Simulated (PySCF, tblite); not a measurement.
**C6H16BNSi: geometry, infrared bands and NMR shifts**

Wanted: the infrared bands and NMR shifts of C6H16BNSi (`CC[C@@H]1C[C@@H]1NBC[SiH3]`), by calculation.

Programs: tblite 0.8.0 and PySCF 2.14.0, with density-fitted response routines of our own. Each step states its level of theory. These are calculated values for one molecule in the gas phase, unless marked as measured. Atoms are numbered from 0 throughout.

## (1) The molecule as given

25 atoms, charge 0, multiplicity 1; geometry from: force field or distance geometry start.

Bonds of the start (Å): C0–C1 1.47, C1–C2 1.49, C2–C3 1.52, C3–C4 1.50, C4–N5 1.41, N5–B6 1.53, B6–C7 1.60, C7–Si8 1.86, C4–C2 1.47, C0–H9 1.11, C0–H10 1.14, C0–H11 1.12, C1–H12 1.13, C1–H13 1.14, C2–H14 1.11, C3–H15 1.13, C3–H16 1.10, C4–H17 1.14, N5–H18 1.05, B6–H19 1.21, C7–H20 1.12, C7–H21 1.10, Si8–H22 1.49, Si8–H23 1.47, Si8–H24 1.45.

## (2) Relaxing the molecule with GFN2-xTB

The job: settings as JSON, then the geometry in Å.

```
{"job": {"kind": "relax", "xc": "GFN2-xTB", "basis": "xTB"}, "charge": 0, "multiplicity": 1}
C     -3.261000     1.392100    -0.228800
C     -2.690900     0.253600     0.507400
C     -1.813000    -0.692700    -0.237900
C     -1.297000    -1.807600     0.650800
C     -0.364200    -0.864000    -0.049500
N      0.436300    -0.054800     0.784700
B      1.877000    -0.553300     0.692700
C      2.811900    -0.291100    -0.575800
Si     3.984300     1.072000    -0.095400
H     -2.676600     2.329300    -0.156600
H     -4.241100     1.641500     0.296600
H     -3.578800     1.157100    -1.278000
H     -3.540700    -0.353800     0.941300
H     -2.145900     0.607800     1.440800
H     -2.246400    -1.049300    -1.199000
H     -1.381700    -1.611500     1.765300
H     -1.373900    -2.852000     0.311600
H      0.159900    -1.391800    -0.909200
H      0.469600     0.934200     0.445300
H      2.482100    -0.883000     1.688900
H      3.394800    -1.215300    -0.814900
H      2.248800    -0.025500    -1.478300
H      3.162400     2.289600     0.132500
H      4.534300     0.718000     1.224900
H      5.039000     1.274700    -1.071500
```

The run is started by

```
$ OMP_NUM_THREADS=1 python probes_run.py task.json out
```

The driver reads the jobs from task.json and runs them one after another.

The program printed:

```text
step      E/eV     max force
  0    -729.98795    3.018
  1    -730.39267    1.127
  2    -730.49627    0.632
  3    -730.55111    0.484
  4    -730.58006    0.408
  5    -730.60917    0.306
  6    -730.62856    0.315
  7    -730.64385    0.309
  8    -730.65891    0.293
  9    -730.67713    0.350
 10    -730.69923    0.342
 11    -730.72295    0.386
 12    -730.74568    0.296
 13    -730.76875    0.316
 14    -730.79652    0.325
 15    -730.83354    0.632
 16    -730.87641    0.728
 17    -730.91297    0.454
 18    -730.93872    0.305
 19    -730.95747    0.316
 20    -730.97633    0.361
 21    -730.99396    0.370
 22    -731.00836    0.274
 23    -731.01940    0.246
 24    -731.02876    0.210
 25    -731.04078    0.257
 26    -731.05299    0.290
 27    -731.06752    0.246
 28    -731.08441    0.293
 29    -731.10705    0.298
 30    -731.13581    0.397
 31    -731.16816    0.395
 32    -731.19820    0.475
 33    -731.22445    0.453
 34    -731.25327    0.363
 35    -731.28575    0.412
 36    -731.30410    0.325
 37    -731.32569    0.328
 38    -731.34317    0.261
 39    -731.35886    0.263
 40    -731.37479    0.314
 41    -731.39348    0.285
 42    -731.41978    0.400
 43    -731.44192    0.308
 44    -731.45887    0.302
 45    -731.47601    0.248
 46    -731.49368    0.338
 47    -731.50930    0.323
 48    -731.52139    0.210
 49    -731.53042    0.205
 50    -731.53891    0.248
 51    -731.54812    0.295
 52    -731.55868    0.233
 53    -731.56932    0.211
 54    -731.57935    0.242
 55    -731.59187    0.324
 56    -731.60855    0.338
 57    -731.62585    0.319
 58    -731.64130    0.238
 59    -731.65308    0.228
 60    -731.66494    0.252
 61    -731.67537    0.248
 62    -731.68840    0.235
 63    -731.70328    0.308
 64    -731.72252    0.350
 65    -731.74056    0.388
 66    -731.75904    0.307
 67    -731.77528    0.231
 68    -731.78840    0.258
 69    -731.79735    0.252
 70    -731.80452    0.202
 71    -731.81098    0.193
 72    -731.81956    0.278
 73    -731.82936    0.191
 74    -731.83769    0.157
 75    -731.84497    0.163
 76    -731.85204    0.182
 77    -731.85905    0.189
 78    -731.86578    0.166
 79    -731.87171    0.143
 80    -731.87753    0.162
 81    -731.88358    0.184
 82    -731.89020    0.187
 83    -731.89690    0.179
 84    -731.90330    0.169
 85    -731.90938    0.232
 86    -731.91669    0.192
 87    -731.92500    0.197
 88    -731.93112    0.163
 89    -731.93655    0.146
 90    -731.94060    0.138
 91    -731.94371    0.123
 92    -731.94700    0.133
 93    -731.94997    0.106
 94    -731.95308    0.143
 95    -731.95496    0.111
 96    -731.95710    0.102
 97    -731.95877    0.102
 98    -731.96030    0.076
 99    -731.96179    0.071
100    -731.96328    0.091
101    -731.96510    0.103
102    -731.96747    0.120
103    -731.96991    0.087
104    -731.97182    0.074
105    -731.97328    0.096
106    -731.97481    0.077
107    -731.97684    0.081
108    -731.97880    0.086
109    -731.98006    0.071
110    -731.98097    0.074
111    -731.98189    0.074
112    -731.98299    0.063
113    -731.98387    0.051
114    -731.98445    0.048
115    -731.98513    0.046
116    -731.98581    0.054
117    -731.98647    0.051
118    -731.98709    0.054
119    -731.98774    0.056
120    -731.98838    0.058
121    -731.98894    0.055
122    -731.98944    0.049
123    -731.99000    0.044
124    -731.99072    0.048
125    -731.99155    0.048
126    -731.99237    0.053
127    -731.99323    0.073
128    -731.99422    0.089
129    -731.99526    0.079
130    -731.99637    0.055
131    -731.99717    0.050
132    -731.99755    0.048
133    -731.99799    0.043
134    -731.99831    0.037
135    -731.99862    0.038
136    -731.99889    0.039
137    -731.99915    0.035
138    -731.99938    0.027
139    -731.99955    0.028
140    -731.99969    0.027
141    -731.99983    0.032
142    -731.99998    0.032
143    -732.00014    0.026
144    -732.00029    0.022
145    -732.00043    0.024
146    -732.00056    0.021
147    -732.00071    0.023
148    -732.00091    0.031
149    -732.00116    0.034
150    -732.00143    0.031
151    -732.00167    0.032
152    -732.00186    0.033
153    -732.00206    0.033
154    -732.00233    0.041
155    -732.00271    0.055
156    -732.00317    0.057
157    -732.00364    0.046
158    -732.00403    0.031
159    -732.00429    0.031
160    -732.00453    0.035
161    -732.00476    0.032
162    -732.00498    0.032
163    -732.00515    0.032
164    -732.00527    0.022
165    -732.00534    0.023
166    -732.00541    0.019
167    -732.00545    0.013
168    -732.00549    0.012
169    -732.00551    0.011
170    -732.00553    0.010
171    -732.00556    0.009
```

Step by step: (not every step is listed)

```tsv
step	energy from step 0 (eV)	largest force (eV/Å)
0	0.0000	3.0180
1	-0.4047	1.1265
2	-0.5083	0.6316
3	-0.5632	0.4839
4	-0.5921	0.4077
5	-0.6212	0.3062
6	-0.6406	0.3145
7	-0.6559	0.3089
8	-0.6710	0.2932
23	-1.0315	0.2463
38	-1.3552	0.2609
53	-1.5814	0.2111
68	-1.8005	0.2585
83	-1.9090	0.1792
98	-1.9724	0.0758
113	-1.9959	0.0515
128	-2.0063	0.0893
143	-2.0122	0.0256
158	-2.0161	0.0314
166	-2.0175	0.0194
167	-2.0175	0.0133
168	-2.0175	0.0115
169	-2.0176	0.0110
170	-2.0176	0.0104
171	-2.0176	0.0095
```

Close pairs (by a distance rule), those that changed most:

```tsv
bond	before (Å)	after (Å)	change (Å)
N5–B6	1.527	1.385	-0.142
C3–H15	1.135	1.078	-0.056
C0–C1	1.471	1.526	+0.056
C0–H10	1.140	1.087	-0.052
C4–H17	1.137	1.089	-0.047
C1–H13	1.137	1.092	-0.045
C7–Si8	1.861	1.901	+0.040
B6–H19	1.211	1.173	-0.038
```

The end geometry stands in the next job.

## (3) Infrared spectrum with GFN2-xTB

The job: settings as JSON, then the geometry in Å.

```
{"job": {"kind": "ir", "xc": "GFN2-xTB", "basis": "xTB"}, "charge": 0, "multiplicity": 1}
C     -2.344830     1.579292    -0.252686
C     -1.818881     0.565855     0.760481
C     -1.958809    -0.851827     0.255729
C     -1.157073    -1.950604     0.891375
C     -0.828188    -1.504217    -0.501556
N      0.375832    -0.777095    -0.751419
B      1.640996    -1.000817    -0.233658
C      2.801570     0.007727    -0.581720
Si     2.867763     1.414546     0.694522
H     -1.810484     1.495187    -1.196587
H     -2.219991     2.592468     0.122170
H     -3.402713     1.411890    -0.444862
H     -2.375205     0.672291     1.696165
H     -0.766131     0.767010     0.971631
H     -2.962916    -1.102356    -0.068061
H     -0.465967    -1.667695     1.669458
H     -1.608561    -2.920514     1.032154
H     -1.109107    -2.174610    -1.312927
H      0.226608    -0.002773    -1.385823
H      1.808591    -1.911801     0.486308
H      3.775097    -0.482926    -0.590168
H      2.669556     0.459714    -1.566950
H      1.621273     2.192868     0.659896
H      3.050328     0.892334     2.051942
H      3.980308     2.320199     0.382412
```

The program printed:

```text
mode    cm-1     km/mol
  1      19.6      0.24
  2      52.6      0.39
  3      64.2      0.51
  4      90.6      1.17
  5     103.8      0.15
  6     166.1      0.52
  7     174.2      0.46
  8     224.3      2.93
  9     238.9      1.45
 10     281.0      0.67
 11     322.4      0.21
 12     414.9      0.06
 13     486.4     10.86
 14     505.0     37.99
 15     524.5      8.11
 16     556.9     24.66
 17     642.4     83.80
 18     731.6     23.94
 19     752.2     21.05
 20     794.5    211.42
 21     795.3    183.86
 22     800.8     55.45
 23     804.2    343.94
 24     818.9    132.38
 25     836.7      8.59
 26     871.2     16.41
 27     889.6     17.74
 28     938.3     21.89
 29     981.7      3.13
 30     986.7      5.69
 31    1036.9     11.72
 32    1057.6     19.37
 33    1063.2      5.71
 34    1076.7      5.88
 35    1087.3      4.27
 36    1093.6      3.51
 37    1116.5      0.85
 38    1127.3    130.98
 39    1155.5     34.34
 40    1178.4      6.13
 41    1238.1     23.37
 42    1254.6      2.75
 43    1288.9      5.49
 44    1309.1     16.31
 45    1350.7     17.08
 46    1402.0      0.69
 47    1413.9      3.18
 48    1456.4    290.43
 49    1470.0     11.33
 50    1478.9     30.30
 51    1486.2      0.66
 52    1503.1      4.74
 53    1506.8      2.12
 54    2205.1    417.20
 55    2222.4    374.81
 56    2244.1    246.95
 57    2609.8    158.74
 58    2954.3     52.61
 59    2955.3     55.47
 60    2958.9     62.77
 61    2979.7     19.19
 62    2985.2     46.57
 63    3027.5     21.57
 64    3030.1     40.30
 65    3034.9     88.83
 66    3038.7     29.06
 67    3092.2     32.16
 68    3113.7     29.79
 69    3393.4     10.97
```

The strongest bands and the atoms that carry them (share of the mass-weighted mode):

```tsv
cm⁻¹	km/mol	atoms
794	211.4	H22 32 %, H23 26 %, H19 10 %
795	183.9	H24 44 %, H23 38 %
804	343.9	H22 38 %, H24 34 %
1456	290.4	N5 41 %, B6 28 %, H18 12 %
2205	417.2	H22 92 %
2222	374.8	H24 90 %
2244	246.9	H23 93 %
2610	158.7	H19 92 %
```

## (4) NMR shieldings: PBE0/pcSseg-1

The job, as its differences from that of step 3:

```diff
@@ -1,2 +1,2 @@
-{"job": {"kind": "ir", "xc": "GFN2-xTB", "basis": "xTB"}, "charge": 0, "multiplicity": 1}
+{"job": {"kind": "nmr", "xc": "PBE0", "basis": "pcSseg-1"}, "charge": 0, "multiplicity": 1}
 C     -2.344830     1.579292    -0.252686
```

With the program's defaults for keys left out, this is: GIAO PBE0/pcSseg-1 NMR shielding, non-relativistic, gas phase.

The program printed:

```text
coarse grid: 20208 points
cycle   1  E = -606.6894133395  dE =  8.936e-01  |g| = 5.224e-01  |ddm| = 4.283e+00
cycle   2  E = -606.6770321465  dE =  1.238e-02  |g| = 5.758e-01  |ddm| = 1.001e+00
cycle   3  E = -606.7630269179  dE = -8.599e-02  |g| = 4.629e-02  |ddm| = 5.681e-01
cycle   4  E = -606.7634234837  dE = -3.966e-04  |g| = 2.443e-02  |ddm| = 6.538e-02
cycle   5  E = -606.7635514190  dE = -1.279e-04  |g| = 6.992e-03  |ddm| = 2.388e-02
cycle   6  E = -606.7635608689  dE = -9.450e-06  |g| = 2.204e-03  |ddm| = 6.396e-03
final grid: 187328 points
cycle   7  E = -606.8145687048  dE = -7.211e-05  |g| = 9.927e-03  |ddm| = 4.675e-02
cycle   8  E = -606.8145597139  dE =  8.991e-06  |g| = 1.161e-02  |ddm| = 1.957e-02
cycle   9  E = -606.8145947329  dE = -3.502e-05  |g| = 6.174e-04  |ddm| = 1.050e-02
cycle  10  E = -606.8145948102  dE = -7.724e-08  |g| = 2.468e-04  |ddm| = 7.657e-04
cycle  11  E = -606.8145948240  dE = -1.388e-08  |g| = 6.230e-05  |ddm| = 2.538e-04
cycle  12  E = -606.8145948248  dE = -8.085e-10  |g| = 1.986e-05  |ddm| = 7.589e-05
converged SCF energy = -606.8145948248

GIAO shielding tensors (ppm)
atom      isotropic    diamagn.    paramagn.     s11        s22        s33       span
  0 C      169.782     247.936     -78.154    158.703    163.721    186.920     28.217
  1 C      162.245     246.890     -84.645    148.824    161.349    176.561     27.737
  2 C      165.332     256.252     -90.920    139.635    150.421    205.939     66.304
  3 C      171.184     255.201     -84.017    143.329    167.448    202.774     59.445
  4 C      151.039     244.083     -93.043    118.321    132.681    202.116     83.795
  5 N      129.353     325.099    -195.745     29.854    165.422    192.785    162.931
  6 B       59.412     196.534    -137.121     16.712     45.055    116.471     99.759
  7 C      183.828     257.410     -73.582    172.901    178.779    199.806     26.905
  8 Si     425.164     879.925    -454.761    388.347    416.441    470.705     82.358
  9 H       30.902      32.483      -1.581     26.168     30.872     35.667      9.499
 10 H       30.487      29.521       0.966     26.092     27.309     38.059     11.967
 11 H       30.640      29.234       1.406     26.393     28.288     37.238     10.845
 12 H       29.907      30.419      -0.512     24.225     28.992     36.503     12.278
 13 H       30.490      33.671      -3.181     25.527     30.596     35.348      9.821
 14 H       31.198      33.486      -2.288     24.475     28.894     40.225     15.750
 15 H       31.426      33.361      -1.935     26.298     29.950     38.031     11.732
 16 H       30.850      31.514      -0.664     25.209     26.269     41.072     15.863
 17 H       28.837      30.316      -1.479     21.639     27.266     37.607     15.969
 18 H       27.240      36.771      -9.532     21.192     29.385     31.143      9.951
 19 H       26.573      32.659      -6.086     23.927     25.970     29.823      5.896
 20 H       31.209      29.120       2.089     27.035     27.993     38.600     11.564
 21 H       31.553      33.012      -1.459     27.460     30.060     37.140      9.680
 22 H       28.074      30.750      -2.676     23.837     28.202     32.181      8.343
 23 H       27.888      29.396      -1.508     24.971     25.941     32.751      7.780
 24 H       27.652      28.413      -0.761     24.197     25.029     33.731      9.534
```

Run time: 1.7 min. Hardware: 1 thread of Arm Neoverse N1, shared host; peak memory 1.1 GiB.

The references, computed at this level on geometries of the same kind, shield at (ppm): 1H TMS 31.72, 13C TMS 186.9, 29Si TMS 349.2, 15N NH3 267.7, 11B BF3·OEt2 100.1. Their shielding less the atom's gives the shift. The references are single molecules in the gas phase, so shifts against H2O, NH3, PH3, H3PO4 or CFCl3 are not on the usual liquid scales and can be off by tens of ppm. Atoms listed in one row are averaged.

```tsv
atoms	environment	σ (ppm)	δ (ppm)	δ scaled to CDCl3
C4	three-membered-ring carbon	151.0	35.9	33.1
C1	sp3 CH2	162.2	24.7	22.2
C2	three-membered-ring carbon	165.3	21.6	19.2
C0	methyl carbon	169.8	17.1	14.8
C3	three-membered-ring carbon	171.2	15.7	13.4
C7	sp3 CH2 bonded to B and Si	183.8	3.1	1.1
H19	hydrogen on a boron bonded to C, N	26.57	5.14	–
H18	hydrogen on a nitrogen bonded to C, B	27.24	4.48	–
H22, H23, H24	hydrogen on a silicon bonded to C	27.87	3.85	–
H17	hydrogen on a three-membered-ring carbon	28.84	2.88	2.82
H12	hydrogen on an sp3 CH2	29.91	1.81	1.81
H13	hydrogen on an sp3 CH2	30.49	1.23	1.26
H9, H10, H11	hydrogen on a methyl carbon	30.68	1.04	1.09
H16	hydrogen on a three-membered-ring carbon	30.85	0.87	0.92
H14	hydrogen on a three-membered-ring carbon	31.20	0.52	0.59
H20	hydrogen on an sp3 CH2 bonded to B and Si	31.21	0.51	0.58
H15	hydrogen on a three-membered-ring carbon	31.43	0.29	0.38
H21	hydrogen on an sp3 CH2 bonded to B and Si	31.55	0.16	0.26
N5	nitrogen bonded to C, B, H	129.4	138.4	–
B6	boron bonded to C, N, H	59.4	40.7	–
Si8	silicon bonded to C, 3 H	425.2	-76.0	–
```

The scaled column applies a straight-line fit of computed shieldings to shifts measured in CDCl3 (root-mean-square error 0.16 ppm for H, 1.9 ppm for C).

Charges from the same density, by scheme (e):

```tsv
atoms	Mulliken	IAO	Hirshfeld	ESP fit
C0	-0.27	-0.41	-0.12	-0.45
C1	-0.20	-0.25	-0.07	0.24
C2	-0.28	-0.14	-0.04	-0.24
C3	-0.14	-0.30	-0.09	-0.38
C4	0.01	-0.04	0.01	0.08
N5	-0.48	-0.36	-0.15	-0.59
B6	0.31	0.11	0.12	0.36
C7	-0.75	-0.67	-0.23	-0.49
Si8	0.47	0.61	0.31	0.47
```

Mayer bond orders: C0–C1 1.06, C1–C2 1.01, C2–C3 0.95, C3–C4 0.97, C4–N5 0.96, N5–B6 1.32, B6–C7 0.98, C7–Si8 0.92, C4–C2 0.93.

Ring of atoms C2, C3, C4: NICS(0) -41.5, NICS(1) -8.5, NICS(1)zz -20.5 ppm (means of both faces).

The two faces differ (NICS(1)zz -24.0 and -17.1 ppm).

In rings of three or four atoms NICS is ruled by the nearby σ bonds, so it says little on aromaticity.

## (5) Outcome

```
                                                              quantity                                                                       value
                             strongest single infrared mode (GFN2-xTB)                                                       2205 cm⁻¹, 417 km/mol
                                          zero-point energy (GFN2-xTB)                                                              129.9 kcal/mol
                                13C shifts against TMS (PBE0/pcSseg-1)                                       35.9, 24.7, 21.6, 17.1, 15.7, 3.1 ppm
1H shifts against TMS (PBE0/pcSseg-1, means over atoms taken as alike)  5.14, 4.48, 3.85, 2.88, 1.81, 1.23, 1.04, 0.87, 0.52, 0.51, 0.29, 0.16 ppm
                                15N shifts against NH3 (PBE0/pcSseg-1)                                                                   138.4 ppm
                           11B shifts against BF3·OEt2 (PBE0/pcSseg-1)                                                                    40.7 ppm
                               29Si shifts against TMS (PBE0/pcSseg-1)                                                                   -76.0 ppm
```

What this shows: Over 171 steps the energy fell by 2.018 eV; of the close pairs, N5–B6 changed most, 1.527 to 1.385 Å. All 69 modes are real, so the xTB geometry is a minimum. The strongest single mode, at 2205 cm⁻¹, moves mainly H22. Unscaled tight-binding wavenumbers are off by several per cent, some by more. Its intensities can rank the bands wrongly. At PBE0/pcSseg-1: The widest tensor belongs to N5: span 163 ppm, with a paramagnetic part of -196 ppm.
